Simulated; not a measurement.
# Hf4Cl: what a guessed cell relaxes into, part 4 of 4

Where does this trial cell of Hf4Cl go when cell and atoms are let free?

DFT PBE, scalar-relativistic, plane waves, PAW. The steps go on from the part before.

## (5) Variant: starting moments, mixing.algorithm msr1, mixing.beta 0.3, spin_polarized true

File input.yaml:

```yaml
crystal:
  lattice:
    - [5.2537539502, 0.0, 0.0]
    - [0.0, 5.2537539502, 0.0]
    - [0.0, 0.0, 5.2537539502]
  atoms:
    - { symbol: Hf, position: [0.0, 0.5, 0.5], spin: 0.2 }
    - { symbol: Hf, position: [0.5, 0.0, 0.5], spin: 0.2 }
    - { symbol: Hf, position: [0.5, 0.5, 0.0], spin: 0.2 }
    - { symbol: Hf, position: [0.5, 0.5, 0.5], spin: 0.2 }
    - { symbol: Cl, position: [0.0, 0.0, 0.0], spin: 0.2 }
basis:
  ecutwfc: 420
kpoints:
  mp_grid: { grid: [8, 8, 8] }
hamiltonian:
  xc: pbe
scf:
  occupations: { method: gaussian, width: 0.1 }
  mixing: { algorithm: msr1, beta: 0.3 }
output:
  forces: true
  eigenvalues: true
  stress: true
magnetization:
  spin_polarized: true
```

On the command line:

```sh
$ dft run input.yaml --threads 1 --pin off --max-ram 2560MiB --backend cpu --events-out ev --progress --plain --runs-dir out
```

The program printed, cut to the lines that bear on the results:

```text
Warning: RAYON_NUM_THREADS=1 ignored (pool sized by the plan → 1); use --threads N
[...]
Pseudopotentials: kind: paw
Pseudopotential: Hf, paw, valence charge 26, recommended cutoff 420 eV (normal), Hf.paw
Pseudopotential: Cl, paw, valence charge 7, recommended cutoff 420 eV (normal), Cl.paw
Functional definition: PBE
[...]
Crystal: 5 atoms, lattice volume = 145.014 Å³
Basis set: ecut = 420 eV, 2897 PW (Γ), exchange–correlation on 72×72×72 points (8 copies of the dense FFT grid, shifted against one another)
[...]
WARN: the starting moments were not kept: the SCF closed with an absolute magnetisation of 1.6e-4 μB, where they sum to 1 μB in size (5 sites). That is at most 0.1 of that sum. Measured as dr2_m measures the in/out step, that magnetisation stands 7.7e-10 eV from none, at or under the [...]
Entropy (-TS):   -0.044698 eV (-8.940 meV/atom)
Fermi energy:    12.311955 eV
[...]
--- Forces (eV/Å), atoms counted from 1 ---
  atom   1  Hf     0.00000000    -0.00000000     0.00000000
  atom   2  Hf    -0.00000000    -0.00000000     0.00000000
  atom   3  Hf    -0.00000000    -0.00000000     0.00000000
  atom   4  Hf     0.00000000    -0.00000000    -0.00000000
  atom   5  Cl    -0.00000000    -0.00000000    -0.00000000
[...]
--- Stress (GPa, compression-positive) ---
       -0.000321       0.000000       0.000000
       -0.000000      -0.000321       0.000000
        0.000000       0.000000      -0.000321
  P = ⅓ Tr σ = -0.0003 GPa (-0.003 kbar)
--- Band table (eV; the first three rows and the last of 70) ---
[...]
```

Run time: 3.5 min. Hardware: 1 thread of AMD EPYC, shared host; peak memory 0.78 GiB.

| run | ending | energy change | pressure (GPa) | gap (eV) | force (eV/Å) | cycles | time |
| --- | --- | --- | --- | --- | --- | --- | --- |
| step 4 | converged | 0 | 0.0 | 0.00 | 0.00 | - | 2.9 min |
| variant | converged | 0.0 meV/atom | 0.0 | 0.00 | 0.00 | 19 | 3.5 min |

With the changed spin polarisation and mixing the energy stays within 0.5 meV/atom: no moment survives, so both runs end on the same non-magnetic state.

## (6) Results

The summary covers parts 1 to 4. Changes of volume or cell count from the first structure of part 1.

| quantity | value |
| --- | --- |
| symmetry at the end (tolerance 0.05 Å) | space group Pm-3m (No. 221) |
| conventional cell | a = 5.254 Å, b = 5.254 Å, c = 5.254 Å, α = 90.00°, β = 90.00°, γ = 90.00° |
| volume | 29.00 Å³/atom |
| energy over the elements (uncorrected; H, N, O, F and Cl as molecules) | +1.29 eV/atom |
| gap on the mesh | none (metal) |

What this shows: The space group Pm-3m (No. 221) is kept, and the volume per atom grows by 34.4 % from the first guess. The formation energy is positive, so the separate elements lie lower. No finished test with a distortion of lower symmetry is shown, so the end may be a saddle point. Spin-orbit coupling is left out for Hf. Spin polarisation is off in the runs that give these values; a magnetic solution could lie lower.
